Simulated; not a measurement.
# Sb3As: candidate structures, part 3 of 3

Which of 2 starting structures gives the lowest energy for Sb3As? Each is relaxed alike.

DFT PBE, scalar-relativistic, plane waves, PAW. Earlier steps stand in the parts before.

## 9. The relaxation (candidate B)

Input file input.yaml:

```yaml
crystal:
  lattice:
    - [-2.2723601679, 2.2723601679, 5.075921414]
    - [2.2723601679, -2.2723601679, 5.075921414]
    - [2.2723601679, 2.2723601679, -5.075921414]
  atoms:
    - { symbol: Sb, position: [0.5, 0.5, 0.0] }
    - { symbol: Sb, position: [0.25, 0.75, 0.5] }
    - { symbol: Sb, position: [0.75, 0.25, 0.5] }
    - { symbol: As, position: [0.0, 0.0, 0.0] }
basis:
  ecutwfc: 420
kpoints:
  mp_grid: { grid: [14, 14, 14] }
hamiltonian:
  xc: pbe
scf:
  occupations: { method: gaussian, width: 0.1 }
output:
  forces: true
  stress: true
  eigenvalues: true
relax:
  adjacent_minimum: "off"
  f_tol: 0.01
  max_steps: 80
  cell: { stress_tol: 0.05 }
```

Run with:

```
> dft run input.yaml --threads 1 --pin off --max-ram 2560MiB --backend cpu --events-out ev --progress --plain --runs-dir out
```

Standard output:

```text
Warning: RAYON_NUM_THREADS=1 ignored (pool sized by the plan → 1); use --threads N
Engine: dft, x86_64-unknown-linux-gnu
Pseudopotentials: kind: paw
Pseudopotential: Sb, paw, valence charge 15, recommended cutoff 420 eV (normal), Sb.paw
Pseudopotential: As, paw, valence charge 15, recommended cutoff 420 eV (normal), As.paw
Functional definition: PBE
  parameter kappa = 0.804
  parameter beta = 0.06672455060314922
  exchange = pbe_x(kappa = kappa, mu = beta*pi^2/3)
  correlation = pbe_c(beta = beta)
Crystal: 4 atoms, lattice volume = 104.841 Å³
Basis set: ecut = 420 eV, 2033 PW (Γ), exchange–correlation on 90×90×90 points (8 copies of the dense FFT grid, shifted against one another)
Bands: 36, of which v1, the nominal top of the filled ones, is band 30 counted from 1 (29 counted from 0)
Symmetry: 16 space group operations
Space group: I4/mmm (ITA 139), of the structure as read, at distance tolerance 4.7e-5 Å
k-points: 244 of 2744
Non-local potential: Sb, projectors of the file, l = 0: 2, l = 1: 2, l = 2: 2, l = 3: 2
Non-local potential: As, projectors of the file, l = 0: 2, l = 1: 2, l = 2: 3, l = 3: 1
PAW form: soft (Blöchl's): semilocal exchange-correlation on the pseudo side does not see the compensation charge
PAW one-centre angular grid: Sb, 590 points (default); XC on 64 Gauss nodes
PAW one-centre angular grid: As, 590 points (default); XC on 64 Gauss nodes
Initial density: superposition of atomic densities (neutral atoms: chi_scale 0, normalization atom), corrected by the library's trained network
Initial wavefunctions: pseudopotential atomic-orbital guess
Functional: x = pbe(κ = 0.804, μ = 0.2195149727645171), c = pbe(β = 0.06672455060314922)
SCF iter   1: F=—  HF=-24308.097196 eV  |F-HF|=—  |Δ(HF+E_count)|=         —  Δρ=1.54e-3  dr2=4.13e-3  ethr=1.77e-3  ⟨swp⟩=6.7  Hψ=35325  notcnv=0
preconditioner: auto → Kerker (q_TF=auto, 2.486 Å⁻¹)  [metal: Δε(μ)=0.005 eV  Ē_g=7.484 eV  σ=0.100 eV  W_gap=0.03  n_scr=32 (ndim 8)  ℏωp=16.2 eV  f_vac=0.000  D(μ)=2.89/eV (n_scr^D=14)]
SCF iter   2: F=—  HF=-24308.094760 eV  |F-HF|=—  |Δ(HF+E_count)|=   2.44e-3  Δρ=8.88e-4  dr2=1.30e-3  ethr=6.88e-6  ⟨swp⟩=2.0  Hψ=16753  notcnv=0
SCF iter   3: F=—  HF=-24308.094633 eV  |F-HF|=—  |Δ(HF+E_count)|=   1.27e-4  Δρ=3.72e-4  dr2=2.64e-4  ethr=2.17e-6  ⟨swp⟩=2.3  Hψ=15967  notcnv=0
SCF iter   4: F=—  HF=-24308.094599 eV  |F-HF|=—  |Δ(HF+E_count)|=   3.34e-5  Δρ=1.49e-4  dr2=3.88e-5  ethr=4.40e-7  ⟨swp⟩=2.0  Hψ=10404  notcnv=0
SCF iter   5: F=—  HF=-24308.094629 eV  |F-HF|=—  |Δ(HF+E_count)|=   2.94e-5  Δρ=4.54e-5  dr2=3.78e-6  ethr=6.46e-8  ⟨swp⟩=2.0  Hψ=14616  notcnv=0
SCF iter   6: F=—  HF=-24308.094627 eV  |F-HF|=—  |Δ(HF+E_count)|=   1.90e-6  Δρ=2.36e-5  dr2=8.15e-7  ethr=6.31e-9  ⟨swp⟩=2.0  Hψ=15902  notcnv=0
SCF iter   7: F=-24308.094627 eV  HF=-24308.094627 eV  |F-HF|=5.66e-9  |Δ(HF+E_count)|=   5.57e-8  Δρ=6.27e-6  dr2=4.86e-8  ethr=1.67e-10  ⟨swp⟩=6.2  Hψ=40581  notcnv=0
SCF 1 converged in 7 iterations: F = -24308.094627 eV  dr2 = 4.86e-8
relax step   1: F+E_penalty+E_count = -24308.09462673 eV  Δ(F+E_penalty+E_count) = +0.000e0 eV  max|allowed force component| = 2.168e-18 eV/Å  Δτ_max = 0.0000 Å  P = -1.689 GPa  Ω = 104.841 Å³  (7 SCF iters, dr2 threshold 1.00e-7 eV, accepted)
Crystal: 4 atoms, lattice volume = 100.324 Å³
Basis set: ecut = 420 eV, 1985 PW (Γ), exchange–correlation on 90×90×90 points (8 copies of the dense FFT grid, shifted against one another)
Initial density: handed on by an earlier stage of this run
Initial wavefunctions: those handed on with the density
iter 1 solved again at ethr=1.81e-6 eV; its pass at ethr=3.10e-3 eV (dr2=1.09e-3 eV) is discarded
SCF iter   1: F=—  HF=-24308.122370 eV  |F-HF|=—  |Δ(HF+E_count)|=         —  Δρ=9.98e-4  dr2=1.16e-3  ethr=1.81e-6  ⟨swp⟩=2.9  Hψ=51949  notcnv=0
preconditioner: auto → Kerker (q_TF=auto, 2.504 Å⁻¹)  [metal: Δε(μ)=0.003 eV  Ē_g=7.735 eV  σ=0.100 eV  W_gap=0.02  n_scr=32 (ndim 8)  ℏωp=16.6 eV  f_vac=0.000  D(μ)=2.74/eV (n_scr^D=14)]
SCF iter   2: F=—  HF=-24308.122355 eV  |F-HF|=—  |Δ(HF+E_count)|=   1.43e-5  Δρ=6.50e-4  dr2=4.96e-4  ethr=1.81e-6  ⟨swp⟩=1.0  Hψ=8784  notcnv=0
SCF iter   3: F=—  HF=-24308.122353 eV  |F-HF|=—  |Δ(HF+E_count)|=   1.97e-6  Δρ=1.20e-4  dr2=2.05e-5  ethr=8.26e-7  ⟨swp⟩=2.1  Hψ=14606  notcnv=0
SCF iter   4: F=—  HF=-24308.122377 eV  |F-HF|=—  |Δ(HF+E_count)|=   2.31e-5  Δρ=5.56e-5  dr2=5.01e-6  ethr=3.42e-8  ⟨swp⟩=2.0  Hψ=16118  notcnv=0
SCF iter   5: F=-24308.122377 eV  HF=-24308.122377 eV  |F-HF|=2.13e-8  |Δ(HF+E_count)|=   5.68e-7  Δρ=1.64e-5  dr2=3.87e-7  ethr=6.67e-10  ⟨swp⟩=4.1  Hψ=36475  notcnv=0
SCF 2 converged in 5 iterations: F = -24308.122377 eV  dr2 = 3.87e-7
relax step   2: F+E_penalty+E_count = -24308.12237710 eV  Δ(F+E_penalty+E_count) = -2.775e-2 eV  max|allowed force component| = 3.903e-18 eV/Å  Δτ_max = 0.0000 Å  P = +1.127 GPa  Ω = 100.324 Å³  energy of the carried Pulay correction = +9.528e-4 eV  (5 SCF iters, dr2 threshold 4.00e-7 eV, accepted)
Crystal: 4 atoms, lattice volume = 101.255 Å³
Basis set: ecut = 420 eV, 2001 PW (Γ), exchange–correlation on 90×90×90 points (8 copies of the dense FFT grid, shifted against one another)
iter 1 solved again at ethr=2.02e-7 eV; its pass at ethr=3.10e-3 eV (dr2=1.21e-4 eV) is discarded
SCF iter   1: F=—  HF=-24308.136730 eV  |F-HF|=—  |Δ(HF+E_count)|=         —  Δρ=3.44e-4  dr2=1.46e-4  ethr=2.02e-7  ⟨swp⟩=3.0  Hψ=53824  notcnv=0
preconditioner: auto → Kerker (q_TF=auto, 2.500 Å⁻¹)  [metal: Δε(μ)=0.013 eV  Ē_g=7.702 eV  σ=0.100 eV  W_gap=0.07  n_scr=32 (ndim 8)  ℏωp=16.5 eV  f_vac=0.000  D(μ)=2.66/eV (n_scr^D=14)]
SCF iter   2: F=—  HF=-24308.136716 eV  |F-HF|=—  |Δ(HF+E_count)|=   1.42e-5  Δρ=2.21e-4  dr2=6.00e-5  ethr=2.02e-7  ⟨swp⟩=1.0  Hψ=8792  notcnv=0
SCF iter   3: F=—  HF=-24308.136709 eV  |F-HF|=—  |Δ(HF+E_count)|=   7.39e-6  Δρ=2.76e-5  dr2=7.59e-7  ethr=1.00e-7  ⟨swp⟩=2.0  Hψ=10876  notcnv=0
SCF iter   4: F=-24308.136708 eV  HF=-24308.136708 eV  |F-HF|=2.03e-8  |Δ(HF+E_count)|=   4.99e-7  Δρ=1.69e-5  dr2=2.65e-7  ethr=6.67e-10  ⟨swp⟩=6.9  Hψ=40945  notcnv=0
SCF 3 converged in 4 iterations: F = -24308.136708 eV  dr2 = 2.65e-7
relax step   3: F+E_penalty+E_count = -24308.13670812 eV  Δ(F+E_penalty+E_count) = -1.433e-2 eV  max|allowed force component| = 5.638e-18 eV/Å  Δτ_max = 0.0000 Å  P = +0.620 GPa  Ω = 101.255 Å³  energy of the carried Pulay correction = +7.513e-4 eV  (4 SCF iters, dr2 threshold 4.00e-7 eV, accepted)
Crystal: 4 atoms, lattice volume = 102.724 Å³
Basis set: ecut = 420 eV, 2043 PW (Γ), exchange–correlation on 90×90×90 points (8 copies of the dense FFT grid, shifted against one another)
iter 1 solved again at ethr=5.31e-6 eV; its pass at ethr=3.10e-3 eV (dr2=3.19e-3 eV) is discarded
SCF iter   1: F=—  HF=-24308.160334 eV  |F-HF|=—  |Δ(HF+E_count)|=         —  Δρ=1.64e-3  dr2=3.67e-3  ethr=5.31e-6  ⟨swp⟩=2.3  Hψ=53471  notcnv=0
preconditioner: auto → Kerker (q_TF=auto, 2.494 Å⁻¹)  [metal: Δε(μ)=0.001 eV  Ē_g=7.727 eV  σ=0.100 eV  W_gap=0.00  n_scr=32 (ndim 8)  ℏωp=16.4 eV  f_vac=0.000  D(μ)=2.40/eV (n_scr^D=14)]
SCF iter   2: F=—  HF=-24308.159911 eV  |F-HF|=—  |Δ(HF+E_count)|=   4.23e-4  Δρ=1.07e-3  dr2=1.54e-3  ethr=5.31e-6  ⟨swp⟩=1.0  Hψ=8794  notcnv=0
SCF iter   3: F=—  HF=-24308.159640 eV  |F-HF|=—  |Δ(HF+E_count)|=   2.72e-4  Δρ=1.23e-4  dr2=1.43e-5  ethr=2.57e-6  ⟨swp⟩=2.0  Hψ=11180  notcnv=0
SCF iter   4: F=—  HF=-24308.159680 eV  |F-HF|=—  |Δ(HF+E_count)|=   4.08e-5  Δρ=3.94e-5  dr2=2.12e-6  ethr=2.39e-8  ⟨swp⟩=2.1  Hψ=16047  notcnv=0
SCF iter   5: F=-24308.159679 eV  HF=-24308.159680 eV  |F-HF|=3.07e-7  |Δ(HF+E_count)|=   5.94e-7  Δρ=1.38e-5  dr2=2.94e-7  ethr=6.67e-10  ⟨swp⟩=7.0  Hψ=47146  notcnv=0
SCF 4 converged in 5 iterations: F = -24308.159679 eV  dr2 = 2.94e-7
relax step   4: F+E_penalty+E_count = -24308.15967944 eV  Δ(F+E_penalty+E_count) = -2.297e-2 eV  max|allowed force component| = 1.735e-18 eV/Å  Δτ_max = 0.0000 Å  P = +0.259 GPa  Ω = 102.724 Å³  energy of the carried Pulay correction = +4.340e-4 eV  (5 SCF iters, dr2 threshold 4.00e-7 eV, accepted)
Crystal: 4 atoms, lattice volume = 102.932 Å³
Basis set: ecut = 420 eV, 2067 PW (Γ), exchange–correlation on 90×90×90 points (8 copies of the dense FFT grid, shifted against one another)
iter 1 solved again at ethr=4.49e-8 eV; its pass at ethr=3.10e-3 eV (dr2=2.69e-5 eV) is discarded
SCF iter   1: F=—  HF=-24308.160648 eV  |F-HF|=—  |Δ(HF+E_count)|=         —  Δρ=1.75e-4  dr2=3.78e-5  ethr=4.49e-8  ⟨swp⟩=3.0  Hψ=48813  notcnv=0
preconditioner: auto → Kerker (q_TF=auto, 2.494 Å⁻¹)  [metal: Δε(μ)=0.012 eV  Ē_g=7.704 eV  σ=0.100 eV  W_gap=0.07  n_scr=32 (ndim 8)  ℏωp=16.4 eV  f_vac=0.000  D(μ)=2.34/eV (n_scr^D=10)]
SCF iter   2: F=—  HF=-24308.160646 eV  |F-HF|=—  |Δ(HF+E_count)|=   1.70e-6  Δρ=1.13e-4  dr2=1.53e-5  ethr=4.49e-8  ⟨swp⟩=1.0  Hψ=8788  notcnv=0
SCF iter   3: F=—  HF=-24308.160646 eV  |F-HF|=—  |Δ(HF+E_count)|=   3.85e-7  Δρ=2.00e-5  dr2=5.09e-7  ethr=2.56e-8  ⟨swp⟩=2.0  Hψ=16066  notcnv=0
SCF iter   4: F=-24308.160646 eV  HF=-24308.160646 eV  |F-HF|=7.18e-9  |Δ(HF+E_count)|=   4.19e-7  Δρ=9.26e-6  dr2=1.00e-7  ethr=6.67e-10  ⟨swp⟩=6.9  Hψ=43583  notcnv=0
the search or the solves at the SCF's close seem to have found levels that the self-consistency loop had missed (the run counts 1). By its estimate they hold under 1e-12 electrons; where the run keeps them, the occupations were computed again with them
SCF 5 converged in 4 iterations: F = -24308.160646 eV  dr2 = 1.00e-7
relax step   5: F+E_penalty+E_count = -24308.16064557 eV  Δ(F+E_penalty+E_count) = -9.661e-4 eV  max|allowed force component| = 2.168e-18 eV/Å  Δτ_max = 0.0000 Å  P = +0.059 GPa  Ω = 102.932 Å³  energy of the carried Pulay correction = +3.907e-4 eV  (4 SCF iters, dr2 threshold 4.00e-7 eV, accepted)
Crystal: 4 atoms, lattice volume = 102.988 Å³
Basis set: ecut = 420 eV, 2065 PW (Γ), exchange–correlation on 90×90×90 points (8 copies of the dense FFT grid, shifted against one another)
iter 1 solved again at ethr=4.20e-9 eV; its pass at ethr=3.10e-3 eV (dr2=2.52e-6 eV) is discarded
SCF iter   1: F=—  HF=-24308.160692 eV  |F-HF|=—  |Δ(HF+E_count)|=         —  Δρ=5.75e-5  dr2=4.09e-6  ethr=4.20e-9  ⟨swp⟩=3.0  Hψ=48549  notcnv=0
preconditioner: auto → Kerker (q_TF=auto, 2.493 Å⁻¹)  [metal: Δε(μ)=0.023 eV  Ē_g=7.698 eV  σ=0.100 eV  W_gap=0.13  n_scr=32 (ndim 8)  ℏωp=16.4 eV  f_vac=0.000  D(μ)=2.33/eV (n_scr^D=10)]
SCF iter   2: F=—  HF=-24308.160692 eV  |F-HF|=—  |Δ(HF+E_count)|=   1.13e-7  Δρ=3.82e-5  dr2=1.82e-6  ethr=4.20e-9  ⟨swp⟩=1.0  Hψ=8795  notcnv=0
SCF iter   3: F=-24308.160692 eV  HF=-24308.160692 eV  |F-HF|=1.06e-8  |Δ(HF+E_count)|=   8.71e-8  Δρ=4.18e-6  dr2=1.78e-8  ethr=3.64e-11  ⟨swp⟩=4.4  Hψ=43877  notcnv=0
SCF 6 converged in 3 iterations: F = -24308.160692 eV  dr2 = 1.78e-8
relax step   6: F+E_penalty+E_count = -24308.16069153 eV  Δ(F+E_penalty+E_count) = -4.596e-5 eV  max|allowed force component| = 9.836e-30 eV/Å  Δτ_max = 0.0000 Å  P = +0.003 GPa  Ω = 102.988 Å³  energy of the carried Pulay correction = +3.790e-4 eV  (3 SCF iters, dr2 threshold 2.18e-8 eV, accepted)
Initial wavefunctions: pseudopotential atomic-orbital guess (no wavefunctions were taken with the density)
iter 1 solved again at ethr=3.01e-7 eV; its pass at ethr=3.10e-3 eV (dr2=1.81e-4 eV) is discarded
SCF iter   1: F=—  HF=-24308.160289 eV  |F-HF|=—  |Δ(HF+E_count)|=         —  Δρ=6.05e-5  dr2=3.59e-7  ethr=3.01e-7  ⟨swp⟩=3.0  Hψ=55877  notcnv=0
SCF iter   2: F=—  HF=-24308.160312 eV  |F-HF|=—  |Δ(HF+E_count)|=   2.26e-5  Δρ=3.26e-5  dr2=1.19e-7  ethr=5.98e-10  ⟨swp⟩=2.3  Hψ=15606  notcnv=0
SCF iter   3: F=—  HF=-24308.160313 eV  |F-HF|=—  |Δ(HF+E_count)|=   1.46e-6  Δρ=2.32e-6  dr2=2.18e-9  ethr=1.98e-10  ⟨swp⟩=2.0  Hψ=16119  notcnv=0
SCF iter   4: F=—  HF=-24308.160313 eV  |F-HF|=—  |Δ(HF+E_count)|=   1.05e-9  Δρ=9.53e-7  dr2=5.83e-10  ethr=3.64e-12  ⟨swp⟩=2.0  Hψ=16146  notcnv=0
SCF iter   5: F=—  HF=-24308.160313 eV  |F-HF|=—  |Δ(HF+E_count)|=  3.64e-10  Δρ=2.41e-7  dr2=6.46e-11  ethr=1.00e-12  ⟨swp⟩=2.0  Hψ=16097  notcnv=0
SCF iter   6: F=-24308.160313 eV  HF=-24308.160313 eV  |F-HF|=3.64e-12  |Δ(HF+E_count)|=  3.64e-12  Δρ=8.93e-8  dr2=1.21e-11  ethr=1.00e-12  ⟨swp⟩=4.2  Hψ=27613  notcnv=0
SCF 7 converged in 6 iterations: F = -24308.160313 eV  dr2 = 1.21e-11
relax step   7: F+E_penalty+E_count = -24308.16031340 eV  Δ(F+E_penalty+E_count) = +3.781e-4 eV  max|allowed force component| = 1.084e-18 eV/Å  Δτ_max = 0.0000 Å  P = +0.002 GPa  Ω = 102.988 Å³  stress off target by 8.04e-3 GPa  SCF on the basis re-selected at this cell (its energy is not comparable with the rows above)  (6 SCF iters)
basis re-selected at this cell: Δ(F+E_penalty+E_count) = +3.781e-4 eV, ΔP = -0.001 GPa vs the last step (what re-selecting the basis moved, of the pressure what is left beyond the Pulay correction that the steps carried, after the strain that the cell walked since its last selection, with what the two solves' SCF thresholds leave and, on support functions, any second-order correction that the steps lacked; it is no measure of the basis error at this ecutwfc). This SCF's stress stands 8.04e-3 GPa from its target on what of the cell is left free (relax.cell.stress_tol is 5.00e-2 GPa) and its largest allowed force component is 1.08e-18 eV/Å (relax.f_tol is 1.00e-2 eV/Å): within both
SCF converged after 6 iterations
Free energy (F): -24308.160313 eV
Harris-Foulkes:  -24308.160313 eV  (|F-HF|=3.64e-12)
Internal energy: -24308.148644 eV  (E = F + TS)
E sigma→0 (E₀):  -24308.154479 eV
Entropy (-TS):   -0.011670 eV (-2.917 meV/atom)
Fermi energy:    11.320581 eV
--- Per-component energies (eV) ---
  E_band       = -669.261653
  E_kinetic    = 720.495546
  E_local      = -5934.855043  (includes V_loc(G=0)·N_el)
  E_nonlocal   = 413.177483
  E_hartree    = 2871.747996
  E_xc         = -494.136676
  E_vxc        = -367.288466  (∫ρ·V_xc dr)
  E_paw        = -15557.243090  (= ΣΔE_a)
  E_vpaw       = -1244.287174  (= ΣTr[D̂ρ^β])
  E_aug_tail   = 0.000004  (compensation charges beyond the density's cutoff)
  E_ewald      = -6327.334862
  E_smearing   = -0.011670  (= −TS)
  E_closure    = 0.000000  (closes the sum)
  Σ components = -24308.160313   (vs F -24308.160313, Δ=0.00e0)
--- Forces (eV/Å), atoms counted from 1 ---
  atom   1  Sb     0.00000000     0.00000000     0.00000000
  atom   2  Sb    -0.00000000     0.00000000     0.00000000
  atom   3  Sb    -0.00000000     0.00000000     0.00000000
  atom   4  As    -0.00000000     0.00000000    -0.00000000
  max |Σ_I F_I| component: 2.60e-18 eV/Å
--- Stress (GPa, compression-positive) ---
       -0.001257       0.000000      -0.000000
        0.000000      -0.001257      -0.000000
        0.000000      -0.000000       0.008038
  P = ⅓ Tr σ = 0.0018 GPa (0.018 kbar)
--- Band table (eV; the first three rows and the last of 244) ---
  k-point 0: bands = ["-24.5711", "-24.5668", "-24.5668", "-24.5590", "-24.5575", "-18.1365", "-18.0912", "-18.0621", "-18.0621", "-18.0595", "-18.0568", "-18.0524", "-18.0524", "-18.0465", "-18.0401", "-17.9998", "-17.9987", "-17.9987", "-17.9541", "-17.8844", "-1.8770", "1.5086", "4.0378", "5.0338", "5.6697", "8.1463", "8.1463", "8.2807", "8.2807", "10.6479", "11.0271", "13.5372", "13.5372", "15.6037", "16.6783", "16.6783"]
  k-point 1: bands = ["-24.5711", "-24.5668", "-24.5668", "-24.5590", "-24.5575", "-18.1308", "-18.0885", "-18.0629", "-18.0621", "-18.0617", "-18.0532", "-18.0514", "-18.0507", "-18.0447", "-18.0400", "-18.0023", "-18.0013", "-17.9982", "-17.9563", "-17.8908", "-1.7999", "1.5552", "3.8466", "4.7026", "5.7536", "7.8466", "8.0080", "8.6461", "8.6546", "10.9977", "11.3541", "12.6536", "13.6196", "15.4967", "15.9038", "16.7361"]
  k-point 2: bands = ["-24.5710", "-24.5668", "-24.5668", "-24.5590", "-24.5574", "-18.1184", "-18.0777", "-18.0655", "-18.0636", "-18.0622", "-18.0498", "-18.0482", "-18.0447", "-18.0395", "-18.0385", "-18.0091", "-18.0086", "-17.9986", "-17.9627", "-17.9072", "-1.5698", "1.6780", "3.4370", "4.0557", "6.0037", "7.2492", "7.4451", "9.5827", "9.8284", "11.0366", "11.6983", "12.0335", "13.8675", "14.3479", "15.1069", "16.8990"]
  k-point 243: bands = ["-24.5711", "-24.5668", "-24.5668", "-24.5590", "-24.5575", "-18.1360", "-18.0904", "-18.0855", "-18.0855", "-18.0780", "-18.0532", "-18.0407", "-18.0385", "-18.0215", "-18.0215", "-18.0059", "-18.0059", "-17.9930", "-17.9543", "-17.8844", "-0.7937", "-0.5896", "3.8162", "4.9382", "6.9990", "6.9990", "10.2291", "10.2291", "10.2969", "10.3197", "11.7765", "12.2652", "14.5093", "14.5093", "14.6860", "15.0488"]
--- Relaxed structure (6 steps of the walk, 6 accepted, 1 SCFs on fresh bases) ---
  F+E_penalty+E_count = -24308.16031340 eV   max|allowed force component| = 1.084e-18 eV/Å   (the final SCF, on the basis selected at the relaxed cell)
  cell:  # Å, volume = 102.9881 Å³
    - [-2.187322294162438, 2.187322294162438, 5.381476714260495]
    - [2.187322294162438, -2.187322294162438, 5.381476714260495]
    - [2.187322294162438, 2.187322294162438, -5.381476714260495]
  atoms:
    - { symbol: Sb, position: [0.5, 0.5, 4.833288539082815e-35] }
    - { symbol: Sb, position: [0.25000000000000006, 0.7499999999999999, 0.49999999999999994] }
    - { symbol: Sb, position: [0.7499999999999999, 0.25000000000000006, 0.49999999999999994] }
    - { symbol: As, position: [-2.0072244014153042e-35, 8.880928562017702e-35, 6.517993507186235e-35] }
```

Run time: 2.7 min. Hardware: 1 thread of Intel Xeon 6975P-C (Granite Rapids), shared host; peak memory 0.96 GiB.

Step by step:

| step | energy from step 1 (eV/cell) | largest force component (eV/Å) | pressure (GPa) | volume (Å³) |
| --- | --- | --- | --- | --- |
| 1 | 0.0000 | 0.0000 | -1.69 | 104.84 |
| 2 | -0.0278 | 0.0000 | 1.13 | 100.32 |
| 3 | -0.0421 | 0.0000 | 0.62 | 101.26 |
| 4 | -0.0651 | 0.0000 | 0.26 | 102.72 |
| 5 | -0.0660 | 0.0000 | 0.06 | 102.93 |
| 6 | -0.0661 | 0.0000 | 0.00 | 102.99 |
| 7 | -0.0657 | 0.0000 | 0.00 | 102.99 |

Step 1 is the start. Step 7 repeats the geometry before it on a plane-wave basis chosen anew for that cell, so its energy need not be comparable with the rows above.

Lengths and angles in the start's conventional setting:

|  | before | after | change |
| --- | --- | --- | --- |
| a (Å) | 4.545 | 4.375 | -3.7 % |
| b (Å) | 4.545 | 4.375 | -3.7 % |
| c (Å) | 10.152 | 10.763 | +6.0 % |
| volume (Å³/atom) | 26.21 | 25.75 | -1.8 % |
| shortest distance (Å) | 3.214 | 3.093 | -3.7 % |
| space group (0.01 Å) | I4/mmm | I4/mmm | same |

Forces and stress were held to the start's 16 operations: a distortion of lower symmetry was not tested.

## 10. Results

This closing draws on all 3 parts.

Formation energies count from the elements, computed with the same settings in runs not shown here.

| candidate | start | space group at the end | atoms | volume (Å³/atom) | energy above the lowest (meV/atom) | gap on the mesh (eV) | formation energy (eV/atom) |
| --- | --- | --- | --- | --- | --- | --- | --- |
| B | TiAl3 (D0_22) type (I4/mmm, No. 139) | I4/mmm | 4 | 25.75 | 0.0 | 0.00 | +0.361 |
| A | Cu3Au (L1_2) type (Pm-3m, No. 221) | Pm-3m | 4 | 25.46 | 28.6 | 0.00 | +0.390 |

What this shows: The lowest is B, in I4/mmm; A follows 29 meV/atom higher. The ranking holds among these candidates alone. The lowest formation energy here, +0.36 eV/atom, is positive, so the elements lie lower than the structures tried; another structure of the compound can lie lower. The runs treat Sb without spin-orbit coupling.
